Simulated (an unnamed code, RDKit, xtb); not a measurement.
# Solving Si2NH4ICl, step by step, part 2 of 2

Task: start from the formula Si2NH4ICl (odd number of electrons), draw up candidate structures, narrow them down in stages, and characterise the one that lies lowest at 298.15 K.

xtb, the unnamed code and PySCF; isolated molecules. The steps go on from the part before.

### Step 10. c936c at MP2/def2-TZVPP

Input file input.yaml:

```yaml
crystal:
  periodic: [false, false, false]
  atoms:
    - {symbol: Cl, position_ang: [-2.847076, -3.966368, -0.917900]}
    - {symbol: I, position_ang: [2.274235, -0.419804, 1.101798]}
    - {symbol: "N", position_ang: [-0.350807, -2.659376, 0.522929]}
    - {symbol: Si, position_ang: [-2.083683, -2.753207, 0.579082]}
    - {symbol: Si, position_ang: [0.633715, -1.537968, -0.366123]}
    - {symbol: H, position_ang: [-2.489937, -3.356698, 1.874875]}
    - {symbol: H, position_ang: [-2.629150, -1.389135, 0.370967]}
    - {symbol: H, position_ang: [0.147612, -3.422103, 0.978440]}
    - {symbol: H, position_ang: [-0.312176, -0.511521, -0.911771]}
basis:
  gaussian: {orbitals: def2-TZVPP}
magnetization: {spin_polarized: true, initial_magnetization: 1}
correlation: {method: mp2, frozen_orbitals: {"N": 1, H: 0, I: 4, Si: 5, Cl: 5}}
```

Launch:

```console
$ dft run input.yaml --threads 2 --pin off --max-ram 4350MiB --events-out events.jsonl --progress --plain --runs-dir runs
```

The log of the run:

```text
Warning: RAYON_NUM_THREADS=2 ignored (pool sized by the plan → 2); use --threads N
Functional definition: HF
  name "HF"
  exchange = exact_x
  correlation = 0
1716 factors; integrals over basis functions are off by at most 1.2e-3 eV
mean field evaluation 1: about -37847.1524 eV, gradient 2.6e1 eV
mean field evaluation 2: about -37847.1625 eV, gradient 2.6e1 eV
mean field evaluation 4: about -37850.5877 eV, gradient 3.1e0 eV
mean field evaluation 8: about -37850.7107 eV, gradient 1.8e-1 eV
mean field -37850.71179296 eV, -1390.9880022574 hartree, gradient 2.9e-6 eV, S^2 0.757753; 0 other end points of the search recorded, 0 dependent functions left out
20 core orbitals not correlated: weight in the atoms' cores, before any rotation towards them, 1.000 or more for the frozen orbitals, at most 0.000 for the correlated occupied ones
reference -37850.71179296 eV, -1390.9880022574 hartree; 21, 20 occupied and 222, 223 virtual orbitals, 1716 factors
second order -30.25418559 eV of doubles, -0.00000000 eV of singles
Total energy: -37880.96597855 eV, -1392.0998230708 hartree
```

Run time: 35 s. Hardware: 2 threads of Intel Xeon at 2.50GHz (Skylake/Cascade Lake), shared host; peak memory 0.91 GiB.

### Step 11. c936b at CCSD(T)/def2-SVP

Input file input.yaml:

```yaml
crystal:
  periodic: [false, false, false]
  atoms:
    - {symbol: Cl, position_ang: [-1.700848, -1.791914, 0.462159]}
    - {symbol: I, position_ang: [3.062304, 1.950683, 0.161379]}
    - {symbol: "N", position_ang: [-0.050237, 0.597762, -0.760179]}
    - {symbol: Si, position_ang: [0.071018, -1.083942, -0.345854]}
    - {symbol: Si, position_ang: [0.592086, 1.956936, 0.112544]}
    - {symbol: H, position_ang: [0.335286, -1.895111, -1.561843]}
    - {symbol: H, position_ang: [1.136992, -1.206551, 0.678997]}
    - {symbol: H, position_ang: [-0.638580, 0.831735, -1.558234]}
    - {symbol: H, position_ang: [0.139441, 3.182436, -0.621949]}
basis:
  gaussian: {orbitals: def2-SVP}
magnetization: {spin_polarized: true, initial_magnetization: 1}
correlation: {method: ccsd_t, frozen_orbitals: {"N": 1, H: 0, I: 4, Si: 5, Cl: 5}}
scf: {omitted_lower_state_checks: [cluster_reference]}
```

Launch:

```console
$ dft run input.yaml --threads 2 --pin off --max-ram 4350MiB --events-out events.jsonl --progress --plain --runs-dir runs
```

The log of the run, shortened:

```text
Warning: RAYON_NUM_THREADS=2 ignored (pool sized by the plan → 2); use --threads N
[... 2 set-up lines as earlier in the session ...]
[...]
1174 factors; integrals over basis functions are off by at most 1.2e-3 eV
[...]
mean field -37838.48881871 eV, -1390.5388162385 hartree, gradient 1.4e-6 eV, S^2 0.756053; 0 other end points of the search recorded, 0 dependent functions left out
20 core orbitals not correlated: weight in the atoms' cores, before any rotation towards them, 1.000 or more for the frozen orbitals, at most 0.000 for the correlated occupied ones
reference -37838.48881871 eV, -1390.5388162385 hartree; 21, 20 occupied and 73, 74 virtual orbitals, 1174 factors
second order -16.03781933 eV of doubles, -0.00000000 eV of singles
cycle   1  -16.94423276 eV  change   -9.1e-1 eV  update   9.7e-2
[...]
cycle  10  -17.47287892 eV  change    2.5e-5 eV  update   2.9e-5
perturbative correction -0.46159259 eV, -0.0169632149 hartree
Total energy: -37856.42329021 eV, -1391.1978959101 hartree
Checks for a lower state left out: cluster_reference
```

Wall time 100 s (2 threads of Intel Xeon at 2.50GHz (Skylake/Cascade Lake), shared host); peak memory 1.3 GiB.

### Step 12. Free energies and the winner

Energies in kcal/mol from c936c; G adds the thermal terms to the CCSD(T)/def2-SVP + MP2/def2-TZVPP - MP2/def2-SVP energy. The columns left of the relaxed level are at the tight-binding geometries.

```csv
label,SMILES,spin,GFN2-xTB,HF/STO-3G,r2SCAN-D4/def2-SVP,PBE0-D3(BJ)/def2-SVP,HF/def2-SVP,MP2/def2-SVP,CCSD(T)/def2-SVP + MP2/def2-TZVPP - MP2/def2-SVP,G,share at equilibrium,T1
c936c,Cl[SiH2]N[SiH]I,doublet,0.0,0.0,0.0,0.0,0.0,0.0,0.0,0.0,73.4 %,0.012
c936b,Cl[SiH2]N[SiH]I,doublet,-0.5,3.4,1.2,0.8,0.9,0.9,0.9,0.8,20.4 %,0.012
c853c,[SiH3]N[Si](Cl)I,doublet,1.7,-0.7,-0.1,0.9,3.3,1.6,1.3,1.5,6.2 %,0.012
```

Lowest found: c936c, `Cl[SiH2]N[SiH]I`, a doublet of point group C1. Bond lengths: Cl1–Si4 2.073 Å, N3–Si4 1.736 Å, I2–Si5 2.469 Å, N3–Si5 1.737 Å, Si4–H6 1.486 Å, Si4–H7 1.484 Å, N3–H8 1.019 Å, Si5–H9 1.499 Å. Some angles: Cl1–Si4–N3 112.1°, Si4–N3–Si5 128.1°, I2–Si5–N3 111.4°, Cl1–Si4–H6 106.9°, Cl1–Si4–H7 107.5°, N3–Si4–H6 108.8°, N3–Si4–H7 108.2°, Si4–N3–H8 115.7°, Si5–N3–H8 115.8°, I2–Si5–H9 109.0°.

```xyz
9

Cl   -2.8471   -3.9664   -0.9179
I     2.2742   -0.4198    1.1018
N    -0.3508   -2.6594    0.5229
Si   -2.0837   -2.7532    0.5791
Si    0.6337   -1.5380   -0.3661
H    -2.4899   -3.3567    1.8749
H    -2.6292   -1.3891    0.3710
H     0.1476   -3.4221    0.9784
H    -0.3122   -0.5115   -0.9118
```

### Step 13. Density, orbitals and dipole (PBE0/def2-SVPD)

Input file input.yaml:

```yaml
crystal:
  periodic: [false, false, false]
  atoms:
    - {symbol: Cl, position_ang: [-2.847076, -3.966368, -0.917900]}
    - {symbol: I, position_ang: [2.274235, -0.419804, 1.101798]}
    - {symbol: "N", position_ang: [-0.350807, -2.659376, 0.522929]}
    - {symbol: Si, position_ang: [-2.083683, -2.753207, 0.579082]}
    - {symbol: Si, position_ang: [0.633715, -1.537968, -0.366123]}
    - {symbol: H, position_ang: [-2.489937, -3.356698, 1.874875]}
    - {symbol: H, position_ang: [-2.629150, -1.389135, 0.370967]}
    - {symbol: H, position_ang: [0.147612, -3.422103, 0.978440]}
    - {symbol: H, position_ang: [-0.312176, -0.511521, -0.911771]}
basis:
  gaussian:
    orbitals: def2-SVPD
magnetization:
  spin_polarized: true
  initial_magnetization: 1
hamiltonian:
  xc: pbe0
output: {forces: true, orbitals: {seedname: orbitals}}
```

Launch:

```console
$ dft run input.yaml --threads 2 --pin off --max-ram 4350MiB --events-out events.jsonl --progress --plain --runs-dir runs
```

The log of the run, shortened:

```text
Warning: RAYON_NUM_THREADS=2 ignored (pool sized by the plan → 2); use --threads N
[... 2 set-up lines as earlier in the session ...]
[...]
1657 factors; integrals over basis functions are off by at most 9.2e-4 eV
[...]
mean field -37914.80294266 eV, -1393.3433085662 hartree, gradient 5.5e-5 eV, S^2 0.752902; 0 other end points of the search recorded, 0 dependent functions left out
[...]
reference -37914.80299584 eV, -1393.3433105206 hartree; 41, 40 occupied and 121, 122 virtual orbitals, 1657 factors
Total energy: -37914.80299584 eV, -1393.3433105206 hartree
Atom 0 at    -2.847076    -3.966368    -0.917900 Å, force    -0.108857    -0.132285    -0.151671 eV/Å
Atom 1 at     2.274235    -0.419804     1.101798 Å, force     0.038443     0.028196     0.031305 eV/Å
Atom 2 at    -0.350807    -2.659376     0.522929 Å, force     0.061613    -0.164748     0.082393 eV/Å
Atom 3 at    -2.083683    -2.753207     0.579082 Å, force     0.063010     0.194516     0.227146 eV/Å
Atom 4 at     0.633715    -1.537968    -0.366123 Å, force     0.012085     0.060364    -0.101214 eV/Å
Atom 5 at    -2.489937    -3.356698     1.874875 Å, force    -0.017380    -0.027809    -0.039301 eV/Å
Atom 6 at    -2.629150    -1.389135     0.370967 Å, force    -0.012717    -0.028321    -0.034238 eV/Å
Atom 7 at     0.147612    -3.422103     0.978440 Å, force    -0.045472     0.072357    -0.027704 eV/Å
Atom 8 at    -0.312176    -0.511521    -0.911771 Å, force     0.009276    -0.002270     0.013283 eV/Å
Dipole moment:    -0.035685    -0.089409     0.172979 e Å
```

Run time: 24 s. Hardware: 2 threads of Intel Xeon at 2.50GHz (Skylake/Cascade Lake), shared host; peak memory 0.73 GiB.

### Step 14. Frequencies after a tight-binding relaxation (GFN2-xTB)

Input file start.xyz:

```xyz
9
c936c
Cl    -2.847076    -3.966368    -0.917900
I      2.274235    -0.419804     1.101798
N     -0.350807    -2.659376     0.522929
Si    -2.083683    -2.753207     0.579082
Si     0.633715    -1.537968    -0.366123
H     -2.489937    -3.356698     1.874875
H     -2.629150    -1.389135     0.370967
H      0.147612    -3.422103     0.978440
H     -0.312176    -0.511521    -0.911771
```

Launch:

```console
$ xtb start.xyz --gfn 2 --ohess tight --uhf 1
```

The log of the run, shortened:

```text
* xtb version 6.7.1
[...]
          :  # basis functions                  48          :
[...]
          :  # electrons                        31          :
[...]
          :  Hamiltonian                  GFN2-xTB          :
[...]
          :  net charge                          0          :
          :  unpaired electrons                  1          :
[...]
   *** convergence criteria satisfied after 16 iterations ***
[...]
   *** GEOMETRY OPTIMIZATION CONVERGED AFTER 43 ITERATIONS ***
[...]
   *** convergence criteria satisfied after 3 iterations ***
[...]
         ::                     SUMMARY                     ::
         :::::::::::::::::::::::::::::::::::::::::::::::::::::
         :: total energy             -16.871852645841 Eh    ::
         :: gradient norm              0.000349197030 Eh/a0 ::
         :: HOMO-LUMO gap              2.953560916236 eV    ::
         ::.................................................::
         :: SCC energy               -16.965005981051 Eh    ::
         :: -> isotropic ES            0.044842286952 Eh    ::
         :: -> anisotropic ES         -0.005346076947 Eh    ::
         :: -> anisotropic XC         -0.005296648046 Eh    ::
         :: -> dispersion             -0.009301261923 Eh    ::
         :: repulsion energy           0.093153335210 Eh    ::
         :: add. restraining           0.000000000000 Eh    ::
         :: total charge              -0.000000000000 e     ::
         :::::::::::::::::::::::::::::::::::::::::::::::::::::
[...]
        16        1.0000           -0.3221047              -8.7649 (HOMO)
        17                         -0.2135636              -5.8114 (LUMO)
[...]
molecular dipole:
                 x           y           z       tot (Debye)
 q only:       -0.145      -0.373       0.203
   full:       -1.446      -0.963      -0.136       4.429
molecular quadrupole (traceless):
[...]
          | TOTAL ENERGY              -16.871852645917 Eh   |
          | TOTAL ENTHALPY            -16.819751255661 Eh   |
          | TOTAL FREE ENERGY         -16.865301381482 Eh   |
          | GRADIENT NORM               0.000349814061 Eh/α |
[...]
```

### Step 15. The cation at the same geometry (PBE0/def2-SVPD)

input.yaml: that of step 13 with these lines changed.

```diff
@@ -1 +1,3 @@
+basis:
+  gaussian: {orbitals: def2-SVPD}
 crystal:
@@ -12,10 +14,3 @@
     - {symbol: H, position_ang: [-0.312176, -0.511521, -0.911771]}
-basis:
-  gaussian:
-    orbitals: def2-SVPD
-magnetization:
-  spin_polarized: true
-  initial_magnetization: 1
-hamiltonian:
-  xc: pbe0
-output: {forces: true, orbitals: {seedname: orbitals}}
+total_charge: 1
+hamiltonian: {xc: {name: PBE0}}
```

Launch:

```console
$ dft run input.yaml --threads 2 --pin off --max-ram 4350MiB --events-out events.jsonl --progress --plain --runs-dir runs
```

The log of the run:

```text
Warning: RAYON_NUM_THREADS=2 ignored (pool sized by the plan → 2); use --threads N
[... 2 set-up lines as earlier in the session ...]
  parameter a = 0.25
  parameter kappa = 0.804
  parameter beta = 0.06672455060314922
  exchange = (1 - a)*pbe_x(kappa = kappa, mu = beta*pi^2/3) + a*exact_x
  correlation = pbe_c(beta = beta)
1656 factors; their error is unknown
mean field evaluation 1: about -37896.6226 eV, gradient 6.7e1 eV
mean field evaluation 2: about -37854.0145 eV, gradient 1.2e2 eV
mean field evaluation 4: about -37906.1780 eV, gradient 8.8e0 eV
mean field evaluation 8: about -37906.3929 eV, gradient 1.3e-1 eV
mean field evaluation 16: about -37906.7270 eV, gradient 1.6e-4 eV
mean field -37906.72699415 eV, -1393.0465229326 hartree, gradient 3.8e-5 eV, S^2 0.000000; 0 other end points of the search recorded, 0 dependent functions left out
reference -37906.72704026 eV, -1393.0465246271 hartree; 40, 40 occupied and 122, 122 virtual orbitals, 1656 factors
Total energy: -37906.72704026 eV, -1393.0465246271 hartree
```

It took 9 s on 2 threads of Intel Xeon at 2.50GHz (Skylake/Cascade Lake), shared host; peak memory 0.45 GiB.

Difference from the parent: 8.08 eV. Only this spin of the product was run; a higher spin can lie lower.

### Step 16. The anion at the same geometry (PBE0/def2-SVPD)

input.yaml: that of step 15 with these lines changed.

```diff
@@ -1,3 +1 @@
-basis:
-  gaussian: {orbitals: def2-SVPD}
 crystal:
@@ -14,3 +12,9 @@
     - {symbol: H, position_ang: [-0.312176, -0.511521, -0.911771]}
-total_charge: 1
-hamiltonian: {xc: {name: PBE0}}
+basis:
+  gaussian:
+    orbitals: def2-SVPD
+total_charge: -1
+scf:
+  lower_state_search: "off"
+hamiltonian:
+  xc: pbe0
```

Launch:

```console
$ dft run input.yaml --threads 2 --pin off --max-ram 4350MiB --events-out events.jsonl --progress --plain --runs-dir runs
```

The log of the run, shortened:

```text
Warning: RAYON_NUM_THREADS=2 ignored (pool sized by the plan → 2); use --threads N
[... 2 set-up lines as earlier in the session ...]
[...]
1656 factors; their error is unknown
[...]
mean field -37916.17499176 eV, -1393.3937304407 hartree, gradient 3.0e-6 eV, S^2 0.000000; 0 other end points of the search recorded, 0 dependent functions left out
reference -37916.17503801 eV, -1393.3937321402 hartree; 41, 41 occupied and 121, 121 virtual orbitals, 1656 factors
Total energy: -37916.17503801 eV, -1393.3937321402 hartree
Checks for a lower state left out: stability, starts, cluster_reference, orbital_swaps, neighbouring_geometries, increment
```

Run time: 6 s. Hardware: 2 threads of Intel Xeon at 2.50GHz (Skylake/Cascade Lake), shared host; peak memory 0.45 GiB.

Parent less the species with the added electron: 1.37 eV.

### Step 17. The quartet at the same geometry (PBE0/def2-SVPD)

input.yaml: that of step 16 with these lines changed.

```diff
@@ -5,3 +5,3 @@
     - {symbol: I, position_ang: [2.274235, -0.419804, 1.101798]}
-    - {symbol: "N", position_ang: [-0.350807, -2.659376, 0.522929]}
+    - {symbol: N, position_ang: [-0.350807, -2.659376, 0.522929]}
     - {symbol: Si, position_ang: [-2.083683, -2.753207, 0.579082]}
@@ -13,8 +13,4 @@
 basis:
-  gaussian:
-    orbitals: def2-SVPD
-total_charge: -1
-scf:
-  lower_state_search: "off"
-hamiltonian:
-  xc: pbe0
+  gaussian: {orbitals: def2-SVPD}
+magnetization: {spin_polarized: true, initial_magnetization: 3}
+hamiltonian: {xc: pbe0}
```

Launch:

```console
$ dft run input.yaml --threads 2 --pin off --max-ram 4350MiB --events-out events.jsonl --progress --plain --runs-dir runs
```

The log of the run, shortened:

```text
Warning: RAYON_NUM_THREADS=2 ignored (pool sized by the plan → 2); use --threads N
[... 7 set-up lines as earlier in the session ...]
1657 factors; integrals over basis functions are off by at most 9.2e-4 eV
mean field evaluation 1: about -37900.0814 eV, gradient 4.0e1 eV
mean field evaluation 2: about -37837.6725 eV, gradient 9.9e1 eV
mean field evaluation 4: about -37908.3637 eV, gradient 1.0e1 eV
mean field evaluation 8: about -37909.2299 eV, gradient 7.6e-1 eV
mean field evaluation 16: about -37909.3041 eV, gradient 1.6e-1 eV
mean field evaluation 32: about -37909.3366 eV, gradient 5.6e-4 eV
mean field -37909.33661135 eV, -1393.1424245960 hartree, gradient 5.9e-6 eV, S^2 3.757040; 6 other end points of the search recorded, 0 dependent functions left out
reference -37909.33666491 eV, -1393.1424265643 hartree; 42, 39 occupied and 120, 123 virtual orbitals, 1657 factors
Total energy: -37909.33666491 eV, -1393.1424265643 hartree
```

Run time: 59 s. Hardware: 2 threads of Intel Xeon at 2.50GHz (Skylake/Cascade Lake), shared host; peak memory 0.82 GiB.

It lies 5.47 eV above the doublet.

### Step 18. Summary of results

The summary covers parts 1 to 2.

| quantity | value |
| --- | --- |
| lowest structure found | Cl[SiH2]N[SiH]I, doublet, C1 |
| next finalist | Cl[SiH2]N[SiH]I, doublet, 0.8 kcal/mol higher in G |
| share at equilibrium, among the finalists | 73.4 % |
| funnel | 64 starts, 59 minima at GFN2-xTB, 17 screening runs, 6 relaxed, 3 ranked |
| harmonic wavenumbers, lowest and highest (PBE0-D3(BJ)/def2-SVP) | 26 and 3602 cm⁻¹ |
| rotational constants, same geometry | 0.2467, 0.01097, 0.0107 cm⁻¹ |
| dipole moment (PBE0/def2-SVPD) | 0.95 D |
| HOMO energy (highest over α and β) (PBE0/def2-SVPD) | -6.24 eV |
| LUMO energy (lowest over α and β) (PBE0/def2-SVPD) | -2.95 eV |
| vertical ionisation energy (to the singlet cation) | 8.08 eV |
| vertical electron affinity | 1.37 eV |
| vertical quartet less doublet | +5.47 eV |

The search ends on `Cl[SiH2]N[SiH]I`. The next finalist is drawn with the same bonds. At 0.8 kcal/mol the two aren't resolved. GFN2-xTB, PBE0-D3(BJ)/def2-SVP, HF/def2-SVP and MP2/def2-SVP already put its bonding pattern lowest among the structures in one piece; HF/STO-3G favours the doublet [SiH3]N[Si](Cl)I (c853a, not a finalist); r2SCAN-D4/def2-SVP favours the doublet [SiH3]N[Si](Cl)I. Spin-orbit coupling, which matters for elements this heavy, is left out. 15 minima inside the window were never screened. Lowest found is not proven lowest: the search is finite, and each finalist counts with one conformer. Patterns outside the rules of the enumeration were met only by chance.
